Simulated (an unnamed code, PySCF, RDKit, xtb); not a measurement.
# Which structure has the formula GeSi2H8O?, part 2 of 2

Given the formula GeSi2H8O and nothing else, which arrangement of the atoms is the most stable in the gas at 298.15 K, and what are its properties?

xtb, the unnamed code and PySCF; isolated molecules. Earlier steps stand in the parts before.

### Step 12. The ranking

Energies in kcal/mol from c765a; G adds the thermal terms to the CCSD(T)/def2-SVP + MP2/def2-TZVPP - MP2/def2-SVP energy. The columns left of the relaxed level are at the tight-binding geometries.

```tsv
label	SMILES	spin	GFN2-xTB	HF/STO-3G	r2SCAN-D4/def2-SVP	PBE0-D3(BJ)/pcseg-1	HF/def2-SVP	MP2/def2-SVP	CCSD(T)/def2-SVP + MP2/def2-TZVPP - MP2/def2-SVP	G	share at equilibrium	T1
c765a	[SiH3]O[SiH2][GeH3]	singlet	0.0	0.0	0.0	0.0	0.0	0.0	0.0	0.0	100.0 %	0.011
c254a	[SiH3][O][GeH2][SiH3]	singlet	17.0	8.5	11.7	14.4	14.1	12.9	14.9	15.1	< 0.1 %	0.012
c016b	O[SiH2][GeH2][SiH3]	singlet	35.4	6.4	15.1	12.7	23.5	19.7	19.4	20.7	< 0.1 %	0.011
```

Lowest found: c765a, `[SiH3]O[SiH2][GeH3]`, a singlet of point group C1. Bond lengths: Ge1–Si3 2.385 Å, O2–Si3 1.662 Å, O2–Si4 1.659 Å, Si3–H5 1.493 Å, Si3–H6 1.490 Å, Si4–H7 1.494 Å, Si4–H8 1.488 Å, Si4–H9 1.491 Å, Ge1–H10 1.539 Å, Ge1–H11 1.539 Å, Ge1–H12 1.538 Å. Some angles: Ge1–Si3–O2 111.0°, Si3–O2–Si4 144.0°, Ge1–Si3–H5 109.3°, Ge1–Si3–H6 110.1°, O2–Si3–H5 109.5°, O2–Si3–H6 108.0°, Si3–Ge1–H10 109.6°, Si3–Ge1–H11 111.1°, Si3–Ge1–H12 111.3°, O2–Si4–H7 109.7°.

```xyz
12

Ge   -0.3193   -0.9930    0.2246
O    -1.4515   -2.3716   -2.6237
Si   -2.0678   -1.7472   -1.2116
Si   -0.1592   -2.3216   -3.6622
H    -2.9751   -0.6039   -1.5262
H    -2.8570   -2.8178   -0.5395
H     1.0859   -1.9968   -2.9033
H    -0.0231   -3.6553   -4.3067
H    -0.3797   -1.2769   -4.7025
H    -0.9214   -0.4651    1.5389
H     0.4803    0.1474   -0.4291
H     0.6566   -2.1330    0.5611
```

### Step 13. Density, orbitals and dipole (PBE0/def2-TZVPD)

Contents of input.yaml:

```yaml
crystal:
  periodic: [false, false, false]
  atoms:
    - {symbol: Ge, position_ang: [-0.319251, -0.993031, 0.224639]}
    - {symbol: O, position_ang: [-1.451504, -2.371621, -2.623665]}
    - {symbol: Si, position_ang: [-2.067774, -1.747185, -1.211630]}
    - {symbol: Si, position_ang: [-0.159226, -2.321575, -3.662184]}
    - {symbol: H, position_ang: [-2.975070, -0.603895, -1.526168]}
    - {symbol: H, position_ang: [-2.857039, -2.817766, -0.539499]}
    - {symbol: H, position_ang: [1.085933, -1.996784, -2.903319]}
    - {symbol: H, position_ang: [-0.023077, -3.655281, -4.306699]}
    - {symbol: H, position_ang: [-0.379691, -1.276858, -4.702471]}
    - {symbol: H, position_ang: [-0.921429, -0.465111, 1.538908]}
    - {symbol: H, position_ang: [0.480271, 0.147400, -0.429114]}
    - {symbol: H, position_ang: [0.656619, -2.133029, 0.561121]}
basis:
  gaussian:
    orbitals: def2-TZVPD
output: {forces: true, orbitals: {seedname: orbitals}}
hamiltonian:
  xc: pbe0
```

The run is started by

```
dft run input.yaml --threads 2 --pin off --max-ram 4350MiB --events-out events.jsonl --progress --plain --runs-dir runs
```

Standard output, cut to the lines that bear on the results:

```text
Warning: RAYON_NUM_THREADS=2 ignored (pool sized by the plan → 2); use --threads N
Functional definition: PBE0
  name "PBE0"
[...]
1610 factors; their error is unknown
[...]
mean field -74438.11033045 eV, -2735.5500986805 hartree, gradient 5.0e-5 eV, S^2 0.000000; 0 other end points of the search recorded, 0 dependent functions left out
[...]
reference -74438.11037324 eV, -2735.5501002532 hartree; 38, 38 occupied and 214, 214 virtual orbitals, 1610 factors
[...]
Atom 7 at    -0.023077    -3.655281    -4.306699 Å, force    -0.020765     0.088226     0.045338 eV/Å
Atom 8 at    -0.379691    -1.276858    -4.702471 Å, force     0.002379    -0.079626     0.070854 eV/Å
Atom 9 at    -0.921429    -0.465111     1.538908 Å, force     0.003964     0.003288     0.009679 eV/Å
Atom 10 at     0.480271     0.147400    -0.429114 Å, force     0.006898     0.006745     0.004976 eV/Å
Atom 11 at     0.656619    -2.133029     0.561121 Å, force     0.008595    -0.001878     0.009837 eV/Å
Dipole moment:     0.030844     0.029315    -0.007739 e Å
```

It took 20 s on 2 threads of Intel Xeon Platinum 8259CL at 2.50GHz (Skylake/Cascade Lake), shared host; peak memory 0.9 GiB.

### Step 14. Frequencies after a tight-binding relaxation (GFN2-xTB)

Contents of start.xyz:

```xyz
12
c765a
Ge    -0.319251    -0.993031     0.224639
O     -1.451504    -2.371621    -2.623665
Si    -2.067774    -1.747185    -1.211630
Si    -0.159226    -2.321575    -3.662184
H     -2.975070    -0.603895    -1.526168
H     -2.857039    -2.817766    -0.539499
H      1.085933    -1.996784    -2.903319
H     -0.023077    -3.655281    -4.306699
H     -0.379691    -1.276858    -4.702471
H     -0.921429    -0.465111     1.538908
H      0.480271     0.147400    -0.429114
H      0.656619    -2.133029     0.561121
```

The run is started by

```
xtb start.xyz --gfn 2 --ohess tight
```

Standard output, cut to the lines that bear on the results:

```text
[...]
         ::                     SUMMARY                     ::
         :::::::::::::::::::::::::::::::::::::::::::::::::::::
         :: total energy             -13.641147992459 Eh    ::
         :: gradient norm              0.000300267171 Eh/a0 ::
         :: HOMO-LUMO gap              4.751677503975 eV    ::
         ::.................................................::
         :: SCC energy               -13.740304162439 Eh    ::
         :: -> isotropic ES            0.047160852475 Eh    ::
         :: -> anisotropic ES          0.000381644726 Eh    ::
         :: -> anisotropic XC          0.001376684068 Eh    ::
         :: -> dispersion             -0.008259488852 Eh    ::
         :: repulsion energy           0.099156169980 Eh    ::
         :: add. restraining           0.000000000000 Eh    ::
         :: total charge               0.000000000000 e     ::
         :::::::::::::::::::::::::::::::::::::::::::::::::::::
[...]
          | TOTAL ENERGY              -13.641147992465 Eh   |
          | TOTAL ENTHALPY            -13.564490652872 Eh   |
          | TOTAL FREE ENERGY         -13.610783331054 Eh   |
          | GRADIENT NORM               0.000300257819 Eh/α |
[...]
```

### Step 15. Electronic excitations (TD-PBE0/def2-SVPD)

An in-house driver calls PySCF's response routines at TD-PBE0/def2-SVPD; it has no typed input.

Standard output:

```text
coarse grid: 45200 points
cycle   1  E = -2734.8929666627  dE = -6.055e-01  |g| = 7.623e-01  |ddm| = 3.706e+00
cycle   2  E = -2734.6460416267  dE =  2.469e-01  |g| = 1.337e+00  |ddm| = 1.895e+00
cycle   3  E = -2734.9900262170  dE = -3.440e-01  |g| = 1.245e-01  |ddm| = 1.320e+00
cycle   4  E = -2734.9925825581  dE = -2.556e-03  |g| = 4.069e-02  |ddm| = 1.785e-01
cycle   5  E = -2734.9927535411  dE = -1.710e-04  |g| = 5.799e-03  |ddm| = 3.842e-02
cycle   6  E = -2734.9927632880  dE = -9.747e-06  |g| = 7.150e-04  |ddm| = 1.188e-02
final grid: 91080 points
cycle   7  E = -2734.9927843190  dE = -1.238e-07  |g| = 7.053e-04  |ddm| = 5.494e-03
cycle   8  E = -2734.9927843379  dE = -1.893e-08  |g| = 7.508e-04  |ddm| = 2.026e-03
cycle   9  E = -2734.9927844379  dE = -9.994e-08  |g| = 6.402e-05  |ddm| = 8.404e-04
cycle  10  E = -2734.9927844389  dE = -1.033e-09  |g| = 1.810e-05  |ddm| = 1.133e-04
cycle  11  E = -2734.9927844390  dE = -6.048e-11  |g| = 4.812e-06  |ddm| = 2.146e-05
converged SCF energy = -2734.9927844390

Static polarisability (au): isotropic 91.578, principal 80.749 90.952 103.033

Singlet excitations
state   eV       nm        f      main configurations
  1   6.1261    202.4   0.00960   H->L 0.97
  2   6.7762    183.0   0.00076   H-1->L 0.97
  3   7.0005    177.1   0.05707   H->L+1 0.94
  4   7.2785    170.3   0.02669   H->L+3 0.63, H->L+2 0.30
  5   7.4595    166.2   0.25561   H->L+2 0.56, H->L+3 0.28
  6   7.5123    165.0   0.01555   H-2->L 0.67, H->L+5 0.12, H->L+4 0.10
  7   7.7108    160.8   0.01045   H->L+5 0.69, H->L+4 0.17
  8   7.7707    159.6   0.00208   H-3->L 0.52, H-1->L+1 0.29

Triplet excitations (Tamm-Dancoff, eV): 5.5613 6.3821 6.4610
```

The roots found:

```tsv
excited state	energy (eV)	strength
1	6.126	0.0096
2	6.776	0.0008
3	7.000	0.0571
4	7.279	0.0267
5	7.460	0.2556
6	7.512	0.0155
7	7.711	0.0104
8	7.771	0.0021
```

### Step 16. NMR shieldings (GIAO PBE0/pcSseg-1)

An in-house driver calls PySCF's response routines at GIAO PBE0/pcSseg-1; it has no typed input.

Standard output:

```text
coarse grid: 45200 points
cycle   1  E = -2735.1116503600  dE = -6.589e-01  |g| = 1.098e+00  |ddm| = 3.169e+00
cycle   2  E = -2734.8462014691  dE =  2.654e-01  |g| = 1.559e+00  |ddm| = 1.742e+00
cycle   3  E = -2735.2261476750  dE = -3.799e-01  |g| = 2.837e-01  |ddm| = 1.413e+00
cycle   4  E = -2735.2397078667  dE = -1.356e-02  |g| = 6.576e-02  |ddm| = 2.206e-01
cycle   5  E = -2735.2400612061  dE = -3.533e-04  |g| = 1.155e-02  |ddm| = 4.548e-02
cycle   6  E = -2735.2400823459  dE = -2.114e-05  |g| = 1.784e-03  |ddm| = 1.389e-02
cycle   7  E = -2735.2400830779  dE = -7.319e-07  |g| = 3.348e-04  |ddm| = 2.508e-03
final grid: 91080 points
cycle   8  E = -2735.2401375939  dE = -3.246e-08  |g| = 3.658e-04  |ddm| = 1.208e-03
cycle   9  E = -2735.2401375878  dE =  6.066e-09  |g| = 4.461e-04  |ddm| = 8.337e-04
cycle  10  E = -2735.2401376268  dE = -3.898e-08  |g| = 7.925e-05  |ddm| = 4.147e-04
cycle  11  E = -2735.2401376281  dE = -1.259e-09  |g| = 1.078e-05  |ddm| = 6.422e-05
cycle  12  E = -2735.2401376281  dE = -1.091e-11  |g| = 2.468e-06  |ddm| = 8.349e-06
converged SCF energy = -2735.2401376281

GIAO shielding tensors (ppm)
atom      isotropic    diamagn.    paramagn.     s11        s22        s33       span
  0 Ge    1686.099    2761.893   -1075.793   1675.194   1683.569   1699.535     24.342
  1 O      336.888     398.587     -61.699    251.643    377.723    381.297    129.655
  2 Si     367.898     877.780    -509.882    294.416    347.434    461.844    167.429
  3 Si     387.323     877.762    -490.439    342.744    352.161    467.064    124.320
  4 H       25.657      28.472      -2.815     21.737     24.849     30.384      8.647
  5 H       25.715      27.275      -1.560     21.741     24.858     30.545      8.804
  6 H       26.358      30.533      -4.175     22.477     26.739     29.857      7.381
  7 H       26.343      26.213       0.131     23.070     24.379     31.581      8.511
  8 H       26.315      28.010      -1.695     23.183     24.376     31.385      8.202
  9 H       28.005      30.812      -2.807     22.171     22.429     39.413     17.242
 10 H       27.625      32.242      -4.617     21.775     22.863     38.235     16.460
 11 H       27.659      30.999      -3.341     21.860     22.694     38.422     16.562
```

Isotropic shieldings, averaged over atoms that the bond graph makes equivalent (absolute, not shifts):

```tsv
atoms	shielding (ppm)
Ge1	1686.1
O2	336.9
Si3	367.9
Si4	387.3
H5, H6	25.69
H7, H8, H9	26.34
H10, H11, H12	27.76
```

### Step 17. The cation at the same geometry (PBE0/def2-TZVPD)

Contents of input.yaml:

```yaml
crystal:
  periodic: [false, false, false]
  atoms:
    - symbol: Ge
      position_ang: [-0.319251, -0.993031, 0.224639]
    - symbol: O
      position_ang: [-1.451504, -2.371621, -2.623665]
    - symbol: Si
      position_ang: [-2.067774, -1.747185, -1.211630]
    - symbol: Si
      position_ang: [-0.159226, -2.321575, -3.662184]
    - symbol: H
      position_ang: [-2.975070, -0.603895, -1.526168]
    - symbol: H
      position_ang: [-2.857039, -2.817766, -0.539499]
    - symbol: H
      position_ang: [1.085933, -1.996784, -2.903319]
    - symbol: H
      position_ang: [-0.023077, -3.655281, -4.306699]
    - symbol: H
      position_ang: [-0.379691, -1.276858, -4.702471]
    - symbol: H
      position_ang: [-0.921429, -0.465111, 1.538908]
    - symbol: H
      position_ang: [0.480271, 0.147400, -0.429114]
    - symbol: H
      position_ang: [0.656619, -2.133029, 0.561121]
basis:
  gaussian: {orbitals: def2-TZVPD}
total_charge: 1
magnetization: {spin_polarized: true, initial_magnetization: 1}
hamiltonian: {xc: {name: PBE0}}
```

The run is started by

```
dft run input.yaml --threads 2 --pin off --max-ram 4350MiB --events-out events.jsonl --progress --plain --runs-dir runs
```

Standard output, cut to the lines that bear on the results:

```text
Warning: RAYON_NUM_THREADS=2 ignored (pool sized by the plan → 2); use --threads N
Functional definition: PBE0
  name "PBE0"
[...]
1610 factors; their error is unknown
[...]
mean field -74428.34882418 eV, -2735.1913699418 hartree, gradient 2.1e-5 eV, S^2 0.755258; 3 other end points of the search recorded, 0 dependent functions left out
reference -74428.34886831 eV, -2735.1913715636 hartree; 38, 37 occupied and 214, 215 virtual orbitals, 1610 factors
Total energy: -74428.34886831 eV, -2735.1913715636 hartree
```

Wall time 50 s (2 threads of Intel Xeon Platinum 8259CL at 2.50GHz (Skylake/Cascade Lake), shared host); peak memory 1.1 GiB.

Difference from the parent: 9.76 eV.

### Step 18. The anion at the same geometry (PBE0/def2-TZVPD)

Contents of input.yaml:

```yaml
basis:
  gaussian: {orbitals: def2-TZVPD}
crystal:
  periodic: [false, false, false]
  atoms:
    - {symbol: Ge, position_ang: [-0.319251, -0.993031, 0.224639]}
    - {symbol: O, position_ang: [-1.451504, -2.371621, -2.623665]}
    - {symbol: Si, position_ang: [-2.067774, -1.747185, -1.211630]}
    - {symbol: Si, position_ang: [-0.159226, -2.321575, -3.662184]}
    - {symbol: H, position_ang: [-2.975070, -0.603895, -1.526168]}
    - {symbol: H, position_ang: [-2.857039, -2.817766, -0.539499]}
    - {symbol: H, position_ang: [1.085933, -1.996784, -2.903319]}
    - {symbol: H, position_ang: [-0.023077, -3.655281, -4.306699]}
    - {symbol: H, position_ang: [-0.379691, -1.276858, -4.702471]}
    - {symbol: H, position_ang: [-0.921429, -0.465111, 1.538908]}
    - {symbol: H, position_ang: [0.480271, 0.147400, -0.429114]}
    - {symbol: H, position_ang: [0.656619, -2.133029, 0.561121]}
total_charge: -1
magnetization: {spin_polarized: true, initial_magnetization: 1}
hamiltonian: {xc: pbe0}
scf: {lower_state_search: off}
```

The run is started by

```
dft run input.yaml --threads 2 --pin off --max-ram 4350MiB --events-out events.jsonl --progress --plain --runs-dir runs
```

Standard output, cut to the lines that bear on the results:

```text
Warning: RAYON_NUM_THREADS=2 ignored (pool sized by the plan → 2); use --threads N
Functional definition: PBE0
  name "PBE0"
[...]
1610 factors; their error is unknown
[...]
mean field -74437.43688896 eV, -2735.5253501624 hartree, gradient 9.7e-6 eV, S^2 0.752156; 0 other end points of the search recorded, 0 dependent functions left out
reference -74437.43695118 eV, -2735.5253524489 hartree; 39, 38 occupied and 213, 214 virtual orbitals, 1610 factors
Total energy: -74437.43695118 eV, -2735.5253524489 hartree
Checks for a lower state left out: stability, starts, cluster_reference, orbital_swaps, neighbouring_geometries, increment
```

Wall time 28 s (2 threads of Intel Xeon Platinum 8259CL at 2.50GHz (Skylake/Cascade Lake), shared host); peak memory 0.98 GiB.

Parent less the species with the added electron: -0.67 eV. The extra electron isn't bound at this geometry, so the number measures the basis, not the molecule.

### Step 19. The triplet at the same geometry (PBE0/def2-TZVPD)

Contents of input.yaml:

```yaml
crystal:
  periodic: [false, false, false]
  atoms:
    - symbol: Ge
      position_ang: [-0.319251, -0.993031, 0.224639]
    - symbol: O
      position_ang: [-1.451504, -2.371621, -2.623665]
    - symbol: Si
      position_ang: [-2.067774, -1.747185, -1.211630]
    - symbol: Si
      position_ang: [-0.159226, -2.321575, -3.662184]
    - symbol: H
      position_ang: [-2.975070, -0.603895, -1.526168]
    - symbol: H
      position_ang: [-2.857039, -2.817766, -0.539499]
    - symbol: H
      position_ang: [1.085933, -1.996784, -2.903319]
    - symbol: H
      position_ang: [-0.023077, -3.655281, -4.306699]
    - symbol: H
      position_ang: [-0.379691, -1.276858, -4.702471]
    - symbol: H
      position_ang: [-0.921429, -0.465111, 1.538908]
    - symbol: H
      position_ang: [0.480271, 0.147400, -0.429114]
    - symbol: H
      position_ang: [0.656619, -2.133029, 0.561121]
basis:
  gaussian:
    orbitals: def2-TZVPD
magnetization:
  spin_polarized: true
  initial_magnetization: 2
hamiltonian:
  xc: {name: PBE0}
```

The run is started by

```
dft run input.yaml --threads 2 --pin off --max-ram 4350MiB --events-out events.jsonl --progress --plain --runs-dir runs
```

Standard output, cut to the lines that bear on the results:

```text
Warning: RAYON_NUM_THREADS=2 ignored (pool sized by the plan → 2); use --threads N
Functional definition: PBE0
  name "PBE0"
[...]
1610 factors; their error is unknown
[...]
mean field -74432.63408365 eV, -2735.3488503227 hartree, gradient 2.7e-5 eV, S^2 2.004880; 6 other end points of the search recorded, 0 dependent functions left out
reference -74432.63413863 eV, -2735.3488523431 hartree; 39, 37 occupied and 213, 215 virtual orbitals, 1610 factors
Total energy: -74432.63413863 eV, -2735.3488523431 hartree
```

It took 56 s on 2 threads of Intel Xeon Platinum 8259CL at 2.50GHz (Skylake/Cascade Lake), shared host; peak memory 1.1 GiB.

It lies 5.48 eV above the singlet.

### Step 20. What came out

This closing draws on all 2 parts.

| quantity | value |
| --- | --- |
| lowest structure found | [SiH3]O[SiH2][GeH3], singlet, C1 |
| next finalist | [SiH3][O][GeH2][SiH3], singlet, 15.1 kcal/mol higher in G |
| share at equilibrium, among the finalists | 100.0 % |
| funnel | 48 starts, 44 minima at GFN2-xTB, 10 screening runs, 6 relaxed, 3 ranked |
| harmonic wavenumbers, lowest and highest (PBE0-D3(BJ)/pcseg-1) | 26 and 2279 cm⁻¹ |
| rotational constants, same geometry | 0.157, 0.03759, 0.03141 cm⁻¹ |
| dipole moment (PBE0/def2-TZVPD) | 0.21 D |
| HOMO energy (PBE0/def2-TZVPD) | -7.91 eV |
| LUMO energy (PBE0/def2-TZVPD) | -0.68 eV |
| HOMO–LUMO gap (PBE0/def2-TZVPD) | 7.23 eV |
| lowest excitation (TD-PBE0/def2-SVPD) | 6.13 eV (f = 0.010) |
| strongest of the states computed, same level | 7.46 eV (f = 0.256) |
| lowest triplet excitation, same level, Tamm-Dancoff | 5.56 eV |
| vertical ionisation energy | 9.76 eV |
| vertical electron affinity | -0.67 eV (unbound: the value depends on the basis) |
| vertical triplet less singlet | +5.48 eV |

The lowest structure found is `[SiH3]O[SiH2][GeH3]`. Among the finalists first place is clear (15.1 kcal/mol); structures outside the list aren't covered. GFN2-xTB, HF/STO-3G, r2SCAN-D4/def2-SVP, PBE0-D3(BJ)/pcseg-1, HF/def2-SVP and MP2/def2-SVP already put its bonding pattern lowest among the structures in one piece. 3 minima inside the window were never screened. Lowest found is not proven lowest: the search is finite, and each finalist counts with one conformer. Patterns outside the rules of the enumeration were met only by chance. The lowest isomer need not be the one that is made and kept in a bottle, which depends on barriers.
